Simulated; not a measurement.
# GaAs: the cost of one run

Computed with an electronic-structure code (DFT PBE+D3(BJ), scalar-relativistic, plane waves, PAW, unless a step's input says otherwise).

9 further runs of the same task are left out: 2 that didn't finish, 7 set aside as unsound or not needed. Runs told in other sessions of the task aren't counted.

**1. Starting point**

The structure is trigonal, space group P3m1 (No. 156). Conventional cell: a = 4.024 Å, b = 4.024 Å, c = 28.000 Å, α = 90.00°, β = 90.00°, γ = 120.00°. Ga (site symmetry 3m) is surrounded by 3 As at 2.40 Å. As (site symmetry 3m) is surrounded by 3 Ga at 2.40 Å.

As a file:

```
CELL_PARAMETERS angstrom
4.02415 0.00000 0.00000
-2.01208 3.48502 0.00000
0.00000 0.00000 28.00000
ATOMIC_POSITIONS crystal
Ga 0.33333 0.66667 0.51049
As 0.66667 0.33333 0.48951
```

This sheet was relaxed beforehand with the same method; its gap on the mesh is 1.23 eV.

**3. Plan of the scan**

Atoms count from 1 in the order of the input.

The upper layer of a bilayer is slid over the lower one; relaxed at each slide: nothing; the origin of the map has As4 above Ga1; the distance between the facing planes is held at 3.69 Å.

First coordinate, slide of the upper layer along the first cell vector, from As4 above Ga1: 9 values from 0.000 to 0.889, periodic. Second coordinate, slide of the upper layer along the second cell vector, from As4 above Ga1: 9 values from 0.000 to 0.889, periodic.

Nothing else is relaxed. Points are written as (first, second).

The two vectors of the plane (Å): (4.024, 0.000, 0.000); (-2.012, 3.485, 0.000).

(The set-up runs are not shown.)

**4. The run at (0/9, 0/9) of the map's two axes**

Contents of input.yaml:

```yaml
crystal:
  lattice:
    - [4.0241507618, 0.0, 0.0]
    - [-2.0120753809, 3.4850167884, 0.0]
    - [0.0, 0.0, 18.675206359]
  atoms:
    - { symbol: Ga, position: [0.3333333333, 0.6666666667, 0.2724255401] }
    - { symbol: As, position: [0.6666666667, 0.3333333333, 0.2409611928] }
    - { symbol: Ga, position: [0.0, 1.0, 0.5014780656] }
    - { symbol: As, position: [0.3333333333, 0.6666666667, 0.4700137182] }
basis:
  ecutwfc: 420
kpoints:
  mp_grid: { grid: [9, 9, 1] }
hamiltonian:
  xc: pbe
  pseudopotentials: { kind: paw, paw: { folder: soft_1 } }
  dispersion: d3bj
scf:
  occupations: { method: gaussian, width: 0.05 }
output:
  forces: true
  eigenvalues: true
efield:
  axis: 3
  dipole_correction: true
  ramp_width: 0.04
```

The run is started by

```sh
dft run input.yaml --threads 1 --pin off --max-ram 3072MiB --backend cpu --events-out ev --progress --plain --runs-dir out
```

What time and memory should one allow on 1 thread of AMD EPYC 9R45 (Zen 5), shared host?

About 3.7 s, with a peak of 0.5 GiB.
